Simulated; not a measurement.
# GaN: a trial structure relaxed

The task: take a trial cell of GaN to zero force and stress.

Computed with an electronic-structure code (DFT PBE, scalar-relativistic, plane waves, PAW, unless a step's input says otherwise).

## Step 1: The starting structure

The structure is orthorhombic, space group Pmma (No. 51). The conventional cell has a = 5.952 Å, b = 3.389 Å, c = 3.209 Å, α = 90.00°, β = 90.00°, γ = 90.00°. Ga (site symmetry mm2) has 4 N at 1.87 to 1.93 Å as nearest neighbours. Ga (site symmetry 2/m) is surrounded by 4 N at 1.69 to 1.87 Å. Around N (site symmetry mm2) lie 4 Ga at 1.87 to 1.93 Å. Around N (site symmetry 2/m) lie 4 Ga at 1.69 to 1.87 Å.

Coordinates:

```xyz
8
Lattice="5.9517 0.0000 0.0000 0.0000 3.3888 0.0000 0.0000 0.0000 3.2087" Properties=species:S:1:pos:R:3 pbc="T T T"
Ga    4.4637    0.0000    1.1404
Ga    0.0000    1.6944    0.0000
Ga    1.4879    0.0000    2.0683
Ga    2.9758    1.6944    0.0000
N     4.4637    1.6944    2.0683
N     0.0000    0.0000    0.0000
N     1.4879    1.6944    1.1404
N     2.9758    0.0000    0.0000
```

The cell is invented: 4-connected net, two elements alternating (Pmma, No. 51). The dimensions are guesses.

## Step 2: The guess as it stands, on a coarse mesh

input.yaml

```yaml
crystal:
  lattice:
    - [5.95166094, 0.0, 0.0]
    - [0.0, 3.38879798, 0.0]
    - [0.0, 0.0, 3.20873231]
  atoms:
    - { symbol: Ga, position: [0.75, 0.0, 0.35540738] }
    - { symbol: Ga, position: [0.0, 0.5, 0.0] }
    - { symbol: Ga, position: [0.25, 0.0, 0.64459262] }
    - { symbol: Ga, position: [0.5, 0.5, 0.0] }
    - { symbol: "N", position: [0.75, 0.5, 0.64459262] }
    - { symbol: "N", position: [0.0, 0.0, 0.0] }
    - { symbol: "N", position: [0.25, 0.5, 0.35540738] }
    - { symbol: "N", position: [0.5, 0.0, 0.0] }
basis:
  ecutwfc: 420
kpoints:
  mp_grid: { grid: [4, 6, 6] }
hamiltonian:
  xc: pbe
scf:
  occupations: { method: gaussian, width: 0.1 }
  lower_state_search: "off"
output:
  forces: true
  stress: true
  eigenvalues: true
```

On the command line:

```sh
> dft run input.yaml --threads 1 --pin off --max-ram 2560MiB --backend cpu --events-out ev --progress --plain --runs-dir out
```

Standard output, cut to the lines that bear on the results:

```text
[...]
SCF converged after 7 iterations
Free energy (F): -16659.146145 eV
[...]
E sigma→0 (E₀):  -16659.146145 eV
Fermi energy:    17.196023 eV
[...]
--- Forces (eV/Å), atoms counted from 1 ---
  atom   1  Ga     0.00000000    -0.00000000     3.57355226
  atom   2  Ga     0.00000000     0.00000000     0.00000000
  atom   3  Ga    -0.00000000     0.00000000    -3.57355226
  atom   4  Ga     0.00000000    -0.00000000     0.00000000
  atom   5  N      0.00000000     0.00000000    -5.29364283
  atom   6  N      0.00000000     0.00000000     0.00000000
  atom   7  N     -0.00000000    -0.00000000     5.29364283
  atom   8  N     -0.00000000    -0.00000000     0.00000000
[...]
--- Stress (GPa, compression-positive) ---
       99.715433       0.000000       0.000000
        0.000000     167.179257      -0.000000
        0.000000      -0.000000      54.470221
  P = ⅓ Tr σ = 107.1216 GPa (1071.216 kbar)
--- Band table (eV; the first three rows and the last of 48) ---
[...]
```

It took 8.2 s on 1 thread of Intel Xeon 6975P-C (Granite Rapids), shared host; peak memory 0.48 GiB.

The probe gives pressure 107.1 GPa, largest force 5.29 eV/Å, gap on this mesh 0.78 eV. A cheap, loose relaxation comes first.

## Step 3: Coarse relaxation

Changes to input.yaml since step 2:

```diff
@@ -27 +27,6 @@
   eigenvalues: true
+relax:
+  adjacent_minimum: "off"
+  f_tol: 0.04
+  max_steps: 70
+  cell: { stress_tol: 0.4 }
```

On the command line:

```sh
> dft run input.yaml --threads 1 --pin off --max-ram 2560MiB --backend cpu --events-out ev --progress --plain --runs-dir out
```

Standard output:

```text
Warning: RAYON_NUM_THREADS=1 ignored (pool sized by the plan → 1); use --threads N
Engine: dft, x86_64-unknown-linux-gnu
Pseudopotentials: kind: paw
Pseudopotential: Ga, paw, valence charge 13, recommended cutoff 420 eV (normal), Ga.paw
Pseudopotential: N, paw, valence charge 5, recommended cutoff 420 eV (normal), N.paw
Functional definition: PBE
  parameter kappa = 0.804
  parameter beta = 0.06672455060314922
  exchange = pbe_x(kappa = kappa, mu = beta*pi^2/3)
  correlation = pbe_c(beta = beta)
Crystal: 8 atoms, lattice volume = 64.717 Å³
Basis set: ecut = 420 eV, 1283 PW (Γ), exchange–correlation on 80×48×48 points (8 copies of the dense FFT grid, shifted against one another)
Bands: 44, of which v1, the nominal top of the filled ones, is band 36 counted from 1 (35 counted from 0)
Symmetry: 8 space group operations
Space group: Pmma (ITA 51), of the structure as read, at distance tolerance 4.0e-5 Å
k-points: 48 of 144
Non-local potential: Ga, projectors of the file, l = 0: 2, l = 1: 2, l = 2: 3, l = 3: 1
Non-local potential: N, projectors of the file, l = 0: 2, l = 1: 2, l = 2: 1
PAW form: soft (Blöchl's): semilocal exchange-correlation on the pseudo side does not see the compensation charge
PAW one-centre angular grid: Ga, 590 points (default); XC on 64 Gauss nodes
PAW one-centre angular grid: N, 110 points (default); XC on 64 Gauss nodes
Initial density: superposition of atomic densities (neutral atoms: chi_scale 0, normalization atom), corrected by the library's trained network
Initial wavefunctions: pseudopotential atomic-orbital guess
Functional: x = pbe(κ = 0.804, μ = 0.2195149727645171), c = pbe(β = 0.06672455060314922)
SCF iter   1: F=—  HF=-16659.153505 eV  |F-HF|=—  |Δ(HF+E_count)|=         —  Δρ=7.67e-3  dr2=3.09e-2  ethr=1.77e-3  ⟨swp⟩=6.3  Hψ=8681  notcnv=0  defer=5
preconditioner: auto → Resta (q_TF=auto, 2.777 Å⁻¹)  ε∞=5.7  [insulator: Δε(μ)=0.755 eV  Ē_g=17.972 eV  σ=0.100 eV  W_gap=1.00  n_scr=20 (ndim 8)  ℏωp=39.2 eV  f_vac=0.000  D(μ)=0.00/eV (n_scr^D=0)  ε∞_Penn≈5.7]
SCF iter   2: F=—  HF=-16659.146949 eV  |F-HF|=—  |Δ(HF+E_count)|=   6.56e-3  Δρ=3.45e-3  dr2=3.75e-3  ethr=4.29e-5  ⟨swp⟩=2.0  Hψ=3043  notcnv=0  defer=7
SCF iter   3: F=—  HF=-16659.146355 eV  |F-HF|=—  |Δ(HF+E_count)|=   5.94e-4  Δρ=1.46e-3  dr2=8.88e-4  ethr=5.20e-6  ⟨swp⟩=2.0  Hψ=3634  notcnv=0  defer=7
SCF iter   4: F=—  HF=-16659.146180 eV  |F-HF|=—  |Δ(HF+E_count)|=   1.75e-4  Δρ=2.20e-4  dr2=2.59e-5  ethr=1.23e-6  ⟨swp⟩=2.2  Hψ=3683  notcnv=0  defer=7
SCF iter   5: F=—  HF=-16659.146148 eV  |F-HF|=—  |Δ(HF+E_count)|=   3.24e-5  Δρ=1.03e-4  dr2=4.98e-6  ethr=3.60e-8  ⟨swp⟩=2.0  Hψ=3667  notcnv=0  defer=7
SCF iter   6: F=—  HF=-16659.146145 eV  |F-HF|=—  |Δ(HF+E_count)|=   3.28e-6  Δρ=2.51e-5  dr2=3.04e-7  ethr=6.92e-9  ⟨swp⟩=2.0  Hψ=3694  notcnv=0  defer=7
SCF iter   7: F=-16659.146145 eV  HF=-16659.146145 eV  |F-HF|=1.64e-8  |Δ(HF+E_count)|=   8.36e-8  Δρ=1.02e-5  dr2=5.11e-8  ethr=1.39e-10  ⟨swp⟩=9.0  Hψ=9733  notcnv=0
SCF 1 converged in 7 iterations: F = -16659.146145 eV  dr2 = 5.11e-8
relax step   1: F+E_penalty+E_count = -16659.14614465 eV  Δ(F+E_penalty+E_count) = +0.000e0 eV  max|allowed force component| = 5.294e0 eV/Å  Δτ_max = 0.0000 Å  P = +107.122 GPa  Ω = 64.717 Å³  (7 SCF iters, dr2 threshold 1.00e-7 eV, accepted)
Crystal: 8 atoms, lattice volume = 70.906 Å³
Basis set: ecut = 420 eV, 1373 PW (Γ), exchange–correlation on 80×48×48 points (8 copies of the dense FFT grid, shifted against one another)
Initial density: handed on by an earlier stage of this run
Initial wavefunctions: those handed on with the density
iter 1 solved again at ethr=8.77e-4 eV; its pass at ethr=3.10e-3 eV (dr2=6.31e-1 eV) is discarded
SCF iter   1: F=—  HF=-16663.702501 eV  |F-HF|=—  |Δ(HF+E_count)|=         —  Δρ=2.98e-2  dr2=6.32e-1  ethr=8.77e-4  ⟨swp⟩=1.1  Hψ=11457  notcnv=0
preconditioner: auto → Resta (q_TF=auto, 2.735 Å⁻¹)  ε∞=5.7  [insulator: Δε(μ)=1.142 eV  Ē_g=17.322 eV  σ=0.100 eV  W_gap=1.00  n_scr=24 (ndim 8)  ℏωp=37.4 eV  f_vac=0.000  D(μ)=0.00/eV (n_scr^D=0)  ε∞_Penn≈5.7]
SCF iter   2: F=—  HF=-16663.554889 eV  |F-HF|=—  |Δ(HF+E_count)|=   1.48e-1  Δρ=1.32e-2  dr2=1.35e-1  ethr=8.77e-4  ⟨swp⟩=2.0  Hψ=2928  notcnv=0
SCF iter   3: F=—  HF=-16663.522638 eV  |F-HF|=—  |Δ(HF+E_count)|=   3.23e-2  Δρ=2.52e-3  dr2=2.47e-3  ethr=1.87e-4  ⟨swp⟩=2.1  Hψ=3865  notcnv=0  defer=2
SCF iter   4: F=—  HF=-16663.522272 eV  |F-HF|=—  |Δ(HF+E_count)|=   3.66e-4  Δρ=1.15e-3  dr2=5.63e-4  ethr=3.43e-6  ⟨swp⟩=2.0  Hψ=3936  notcnv=0  defer=3
SCF iter   5: F=—  HF=-16663.521828 eV  |F-HF|=—  |Δ(HF+E_count)|=   4.44e-4  Δρ=2.92e-4  dr2=5.11e-5  ethr=7.82e-7  ⟨swp⟩=2.0  Hψ=3741  notcnv=0  defer=3
SCF iter   6: F=—  HF=-16663.521828 eV  |F-HF|=—  |Δ(HF+E_count)|=   1.18e-7  Δρ=9.91e-5  dr2=5.68e-6  ethr=7.09e-8  ⟨swp⟩=2.0  Hψ=3790  notcnv=0  defer=3
SCF iter   7: F=-16663.521827 eV  HF=-16663.521827 eV  |F-HF|=3.05e-7  |Δ(HF+E_count)|=   5.31e-7  Δρ=2.91e-5  dr2=3.25e-7  ethr=1.11e-9  ⟨swp⟩=7.9  Hψ=10730  notcnv=0
SCF 2 converged in 7 iterations: F = -16663.521827 eV  dr2 = 3.25e-7
relax step   2: F+E_penalty+E_count = -16663.52182712 eV  Δ(F+E_penalty+E_count) = -4.376e0 eV  max|allowed force component| = 3.151e0 eV/Å  Δτ_max = 0.0676 Å  P = +54.462 GPa  Ω = 70.906 Å³  energy of the carried Pulay correction = -2.835e-2 eV  (7 SCF iters, dr2 threshold 8.00e-7 eV, accepted)
Crystal: 8 atoms, lattice volume = 76.325 Å³
Basis set: ecut = 420 eV, 1507 PW (Γ), exchange–correlation on 80×48×48 points (8 copies of the dense FFT grid, shifted against one another)
iter 1 solved again at ethr=5.87e-4 eV; its pass at ethr=3.10e-3 eV (dr2=4.23e-1 eV) is discarded
SCF iter   1: F=—  HF=-16665.873624 eV  |F-HF|=—  |Δ(HF+E_count)|=         —  Δρ=2.43e-2  dr2=4.24e-1  ethr=5.87e-4  ⟨swp⟩=1.2  Hψ=11474  notcnv=0
preconditioner: auto → Resta (q_TF=auto, 2.702 Å⁻¹)  ε∞=5.6  [insulator: Δε(μ)=0.668 eV  Ē_g=16.784 eV  σ=0.100 eV  W_gap=1.00  n_scr=24 (ndim 8)  ℏωp=36.1 eV  f_vac=0.000  D(μ)=0.00/eV (n_scr^D=0)  ε∞_Penn≈5.6]
SCF iter   2: F=—  HF=-16665.778321 eV  |F-HF|=—  |Δ(HF+E_count)|=   9.53e-2  Δρ=1.08e-2  dr2=8.88e-2  ethr=5.87e-4  ⟨swp⟩=2.0  Hψ=2887  notcnv=0
SCF iter   3: F=—  HF=-16665.759114 eV  |F-HF|=—  |Δ(HF+E_count)|=   1.92e-2  Δρ=2.10e-3  dr2=1.87e-3  ethr=1.23e-4  ⟨swp⟩=2.0  Hψ=3902  notcnv=0
SCF iter   4: F=—  HF=-16665.758878 eV  |F-HF|=—  |Δ(HF+E_count)|=   2.35e-4  Δρ=9.71e-4  dr2=4.56e-4  ethr=2.60e-6  ⟨swp⟩=2.0  Hψ=3910  notcnv=0  defer=1
SCF iter   5: F=—  HF=-16665.758249 eV  |F-HF|=—  |Δ(HF+E_count)|=   6.29e-4  Δρ=2.56e-4  dr2=4.38e-5  ethr=6.34e-7  ⟨swp⟩=2.0  Hψ=3727  notcnv=0  defer=1
SCF iter   6: F=—  HF=-16665.758249 eV  |F-HF|=—  |Δ(HF+E_count)|=   4.54e-7  Δρ=7.32e-5  dr2=3.05e-6  ethr=6.08e-8  ⟨swp⟩=2.0  Hψ=3803  notcnv=0  defer=1
SCF iter   7: F=-16665.758249 eV  HF=-16665.758249 eV  |F-HF|=1.89e-8  |Δ(HF+E_count)|=   1.33e-7  Δρ=1.42e-5  dr2=1.03e-7  ethr=1.11e-9  ⟨swp⟩=7.8  Hψ=10159  notcnv=0
SCF 3 converged in 7 iterations: F = -16665.758249 eV  dr2 = 1.03e-7
relax step   3: F+E_penalty+E_count = -16665.75824876 eV  Δ(F+E_penalty+E_count) = -2.236e0 eV  max|allowed force component| = 1.692e0 eV/Å  Δτ_max = 0.0721 Å  P = +21.760 GPa  Ω = 76.325 Å³  energy of the carried Pulay correction = -5.113e-2 eV  (7 SCF iters, dr2 threshold 8.00e-7 eV, accepted)
[... from here on, the SCF cycles and remarks between the steps are left out ...]
relax step   4: F+E_penalty+E_count = -16666.79774946 eV  Δ(F+E_penalty+E_count) = -1.040e0 eV  max|allowed force component| = 9.666e-1 eV/Å  Δτ_max = 0.1481 Å  P = +15.953 GPa  Ω = 74.662 Å³  energy of the carried Pulay correction = -4.433e-2 eV  (7 SCF iters, dr2 threshold 8.00e-7 eV, accepted)
relax step   5: F+E_penalty+E_count = -16667.25529766 eV  Δ(F+E_penalty+E_count) = -4.575e-1 eV  max|allowed force component| = 5.899e-1 eV/Å  Δτ_max = 0.1060 Å  P = +7.163 GPa  Ω = 75.207 Å³  energy of the carried Pulay correction = -4.657e-2 eV  (8 SCF iters, dr2 threshold 8.00e-7 eV, accepted)
relax step   6: F+E_penalty+E_count = -16667.45840367 eV  Δ(F+E_penalty+E_count) = -2.031e-1 eV  max|allowed force component| = 3.275e-2 eV/Å  Δτ_max = 0.1422 Å  P = -0.053 GPa  Ω = 76.469 Å³  energy of the carried Pulay correction = -5.171e-2 eV  (8 SCF iters, dr2 threshold 8.00e-7 eV, accepted)
relax step   7: F+E_penalty+E_count = -16667.46001144 eV  Δ(F+E_penalty+E_count) = -1.608e-3 eV  max|allowed force component| = 1.990e-3 eV/Å  Δτ_max = 0.0186 Å  P = +0.081 GPa  Ω = 76.524 Å³  energy of the carried Pulay correction = -5.193e-2 eV  (6 SCF iters, dr2 threshold 8.00e-7 eV, accepted)
relax step   8: F+E_penalty+E_count = -16667.75963403 eV  Δ(F+E_penalty+E_count) = -2.996e-1 eV  max|allowed force component| = 1.700e-3 eV/Å  Δτ_max = 0.0000 Å  P = +4.336 GPa  Ω = 76.524 Å³  stress off target by 1.04e1 GPa  SCF on the basis re-selected at this cell (its energy is not comparable with the rows above)  (7 SCF iters)
relax step   9: F+E_penalty+E_count = -16667.82970889 eV  Δ(F+E_penalty+E_count) = -7.007e-2 eV  max|allowed force component| = 2.803e-3 eV/Å  Δτ_max = 0.0006 Å  P = +0.259 GPa  Ω = 77.664 Å³  energy of the carried Pulay correction = -4.715e-3 eV  (6 SCF iters, dr2 threshold 8.00e-7 eV, accepted)
relax step  10: F+E_penalty+E_count = -16667.83374288 eV  Δ(F+E_penalty+E_count) = -4.034e-3 eV  max|allowed force component| = 6.226e-4 eV/Å  Δτ_max = 0.0006 Å  P = +0.007 GPa  Ω = 77.716 Å³  energy of the carried Pulay correction = -4.973e-3 eV  (4 SCF iters, dr2 threshold 8.00e-7 eV, accepted)
iter 1 solved again at ethr=6.57e-8 eV; its pass at ethr=3.10e-3 eV (dr2=4.73e-5 eV) is discarded
SCF iter   1: F=—  HF=-16667.840443 eV  |F-HF|=—  |Δ(HF+E_count)|=         —  Δρ=7.99e-4  dr2=1.71e-5  ethr=6.57e-8  ⟨swp⟩=3.0  Hψ=12891  notcnv=0
preconditioner: auto → Resta (q_TF=auto, 2.694 Å⁻¹)  ε∞=5.5  [insulator: Δε(μ)=0.399 eV  Ē_g=16.868 eV  σ=0.100 eV  W_gap=0.99  n_scr=24 (ndim 8)  ℏωp=35.7 eV  f_vac=0.000  D(μ)=0.01/eV (n_scr^D=0)  ε∞_Penn≈5.5]
SCF iter   2: F=—  HF=-16667.841595 eV  |F-HF|=—  |Δ(HF+E_count)|=   1.15e-3  Δρ=4.07e-4  dr2=4.54e-6  ethr=2.38e-8  ⟨swp⟩=2.7  Hψ=3623  notcnv=0
SCF iter   3: F=—  HF=-16667.841991 eV  |F-HF|=—  |Δ(HF+E_count)|=   3.96e-4  Δρ=6.47e-5  dr2=2.67e-7  ethr=6.31e-9  ⟨swp⟩=2.4  Hψ=3771  notcnv=0
SCF iter   4: F=—  HF=-16667.842000 eV  |F-HF|=—  |Δ(HF+E_count)|=   8.69e-6  Δρ=7.34e-6  dr2=1.17e-8  ethr=3.71e-10  ⟨swp⟩=2.0  Hψ=3837  notcnv=0
SCF iter   5: F=-16667.842000 eV  HF=-16667.842000 eV  |F-HF|=2.56e-8  |Δ(HF+E_count)|=   2.30e-8  Δρ=3.89e-6  dr2=2.40e-9  ethr=7.11e-12  ⟨swp⟩=4.9  Hψ=7780  notcnv=0
SCF 11 converged in 5 iterations: F = -16667.842000 eV  dr2 = 2.40e-9
relax step  11: F+E_penalty+E_count = -16667.84199957 eV  Δ(F+E_penalty+E_count) = -8.257e-3 eV  max|allowed force component| = 6.285e-4 eV/Å  Δτ_max = 0.0000 Å  P = +0.067 GPa  Ω = 77.716 Å³  stress off target by 2.07e-1 GPa  SCF on the basis re-selected at this cell (its energy is not comparable with the rows above)  (5 SCF iters)
basis re-selected at this cell: Δ(F+E_penalty+E_count) = -8.257e-3 eV, ΔP = +0.060 GPa vs the last step (what re-selecting the basis moved, of the pressure what is left beyond the Pulay correction that the steps carried, after the strain that the cell walked since its last selection, with what the two solves' SCF thresholds leave and, on support functions, any second-order correction that the steps lacked; it is no measure of the basis error at this ecutwfc). This SCF's stress stands 2.07e-1 GPa from its target on what of the cell is left free (relax.cell.stress_tol is 4.00e-1 GPa) and its largest allowed force component is 6.29e-4 eV/Å (relax.f_tol is 4.00e-2 eV/Å): within both
SCF converged after 5 iterations
Free energy (F): -16667.842000 eV
Harris-Foulkes:  -16667.842000 eV  (|F-HF|=2.56e-8)
Internal energy: -16667.841953 eV  (E = F + TS)
E sigma→0 (E₀):  -16667.841976 eV
Entropy (-TS):   -0.000046 eV (-0.006 meV/atom)
Fermi energy:    12.893295 eV
--- Per-component energies (eV) ---
  E_band       = 156.598485
  E_kinetic    = 987.921695
  E_local      = -6763.691868  (includes V_loc(G=0)·N_el)
  E_nonlocal   = 1908.103916
  E_hartree    = 3166.726306
  E_xc         = -512.589305
  E_vxc        = -534.067500  (∫ρ·V_xc dr)
  E_paw        = -8495.677589  (= ΣΔE_a)
  E_vpaw       = -1775.118414  (= ΣTr[D̂ρ^β])
  E_aug_tail   = -0.000680  (compensation charges beyond the density's cutoff)
  E_ewald      = -6958.634429
  E_smearing   = -0.000046  (= −TS)
  E_closure    = -0.000000  (closes the sum)
  Σ components = -16667.842000   (vs F -16667.842000, Δ=0.00e0)
--- Forces (eV/Å), atoms counted from 1 ---
  atom   1  Ga     0.00000000     0.00000000    -0.00042033
  atom   2  Ga    -0.00000000     0.00000000     0.00000000
  atom   3  Ga     0.00000000    -0.00000000     0.00042033
  atom   4  Ga     0.00000000     0.00000000     0.00000000
  atom   5  N      0.00000000     0.00000000    -0.00062854
  atom   6  N      0.00000000     0.00000000     0.00000000
  atom   7  N      0.00000000    -0.00000000     0.00062854
  atom   8  N      0.00000000     0.00000000     0.00000000
  max |Σ_I F_I| component: 6.31e-30 eV/Å
--- Stress (GPa, compression-positive) ---
       -0.000049       0.000000      -0.000000
        0.000000       0.206777       0.000000
       -0.000000       0.000000      -0.005597
  P = ⅓ Tr σ = 0.0670 GPa (0.670 kbar)
--- Band table (eV; the first three rows and the last of 48) ---
  k-point 0: bands = ["-4.3367", "-2.9715", "-2.3896", "-2.3896", "-1.5529", "-1.4519", "-1.4519", "-1.4348", "-1.4348", "-1.3977", "-1.3977", "-1.3883", "-1.3879", "-1.3872", "-1.3009", "-1.2983", "-1.2491", "-1.2491", "-1.1988", "-1.1300", "-1.1295", "-0.5019", "-0.5019", "1.6029", "5.7809", "6.6583", "6.6583", "9.0235", "9.0235", "9.7325", "9.7347", "12.1820", "12.2003", "12.2015", "12.3046", "12.3046", "13.0818", "14.5820", "18.8662", "18.8662", "19.9557", "19.9557", "20.4425", "22.4965"]
  k-point 1: bands = ["-3.9935", "-2.8349", "-2.6039", "-2.6039", "-1.5166", "-1.4501", "-1.4501", "-1.4009", "-1.3923", "-1.3923", "-1.3773", "-1.3687", "-1.3438", "-1.2879", "-1.2828", "-1.2828", "-1.2601", "-1.2057", "-1.2057", "-1.1895", "-1.1449", "-0.1127", "-0.1127", "1.4619", "6.2089", "6.7836", "6.7836", "8.0449", "9.1850", "9.1850", "10.1491", "10.4523", "10.8986", "10.8986", "11.8169", "12.4010", "14.6460", "16.1691", "17.4491", "17.4491", "21.0105", "21.0105", "21.1388", "22.0726"]
  k-point 2: bands = ["-3.0925", "-2.8732", "-2.8732", "-2.5263", "-1.5226", "-1.5226", "-1.4483", "-1.4273", "-1.4244", "-1.4187", "-1.3813", "-1.3166", "-1.3098", "-1.2491", "-1.2491", "-1.1874", "-1.1792", "-1.1792", "-1.1507", "-1.1507", "-1.1433", "0.7613", "0.8829", "0.8829", "6.4641", "6.5143", "6.5143", "7.3828", "8.2008", "9.5367", "9.5367", "9.5508", "9.5508", "10.6847", "11.2012", "12.6833", "14.5786", "14.5786", "16.6759", "18.1666", "21.0353", "21.0353", "21.2937", "21.6437"]
  k-point 47: bands = ["-2.3472", "-2.3472", "-2.3472", "-2.3472", "-1.4828", "-1.4828", "-1.4828", "-1.4828", "-1.4096", "-1.4096", "-1.4096", "-1.4096", "-1.3366", "-1.3366", "-1.3366", "-1.3366", "-1.1771", "-1.1771", "-1.1771", "-1.1771", "0.2061", "0.2061", "0.2061", "0.2061", "5.3519", "5.3519", "5.3519", "5.3519", "9.6623", "9.6623", "9.6623", "9.6623", "11.1173", "11.1173", "11.1173", "11.1173", "18.2999", "18.2999", "18.2999", "18.2999", "19.6097", "19.6097", "19.6097", "19.6097"]
--- Relaxed structure (9 steps of the walk, 9 accepted, 2 SCFs on fresh bases) ---
  F+E_penalty+E_count = -16667.84199957 eV   max|allowed force component| = 6.285e-4 eV/Å   (the final SCF, on the basis selected at the relaxed cell)
  cell:  # Å, volume = 77.7160 Å³
    - [6.038659513247609, 1.6092236535639734e-32, 2.8550006926331145e-34]
    - [1.3389255960105687e-32, 4.2618375044234105, 4.0640002335607253e-35]
    - [1.5392229261508052e-34, 3.848057315377013e-35, 3.0197639916391354]
  atoms:
    - { symbol: Ga, position: [0.75, 2.368750179346843e-34, 0.5000601277662164] }
    - { symbol: Ga, position: [-1.0769658521850813e-34, 0.49999999999999994, 2.787601787512594e-19] }
    - { symbol: Ga, position: [0.25, 3.5053950639069085e-34, 0.49993987223378317] }
    - { symbol: Ga, position: [0.5, 0.49999999999999994, 2.7876017875125936e-19] }
    - { symbol: N, position: [0.75, 0.49999999999999994, 0.5002406827808122] }
    - { symbol: N, position: [4.19662749912497e-35, -4.7175202728322885e-34, 2.787601787512592e-19] }
    - { symbol: N, position: [0.25, 0.49999999999999994, 0.4997593172191875] }
    - { symbol: N, position: [0.5, -2.337670045784662e-34, 2.7876017875125927e-19] }
```

It took 80 s on 1 thread of Intel Xeon 6975P-C (Granite Rapids), shared host; peak memory 0.52 GiB.

The steps of the relaxation:

| step | E - E(step 1) (eV/cell) | largest force component (eV/Å) | pressure (GPa) | volume (Å³) |
| --- | --- | --- | --- | --- |
| 1 | 0.0000 | 5.2936 | 107.12 | 64.72 |
| 2 | -4.3757 | 3.1513 | 54.46 | 70.91 |
| 3 | -6.6121 | 1.6922 | 21.76 | 76.33 |
| 4 | -7.6516 | 0.9666 | 15.95 | 74.66 |
| 5 | -8.1092 | 0.5899 | 7.16 | 75.21 |
| 6 | -8.3123 | 0.0328 | -0.05 | 76.47 |
| 7 | -8.3139 | 0.0020 | 0.08 | 76.52 |
| 8 | -8.6135 | 0.0017 | 4.34 | 76.52 |
| 9 | -8.6836 | 0.0028 | 0.26 | 77.66 |
| 10 | -8.6876 | 0.0006 | 0.01 | 77.72 |
| 11 | -8.6959 | 0.0006 | 0.07 | 77.72 |

Step 1 is the start. Steps 8, 11 each repeat the geometry before them on a plane-wave basis chosen anew, so the energy can jump there without any move.

|  | before | after | change |
| --- | --- | --- | --- |
| a (Å) | 5.952 | 6.039 | +1.5 % |
| b (Å) | 3.389 | 4.262 | +25.8 % |
| c (Å) | 3.209 | 3.020 | -5.9 % |
| volume (Å³/atom) | 8.09 | 9.71 | +20.1 % |
| shortest distance (Å) | 1.694 | 2.131 | +25.8 % |
| space group (0.01 Å) | Pmma | I4/mmm | changed |

(Continued in part 2 of 2.)
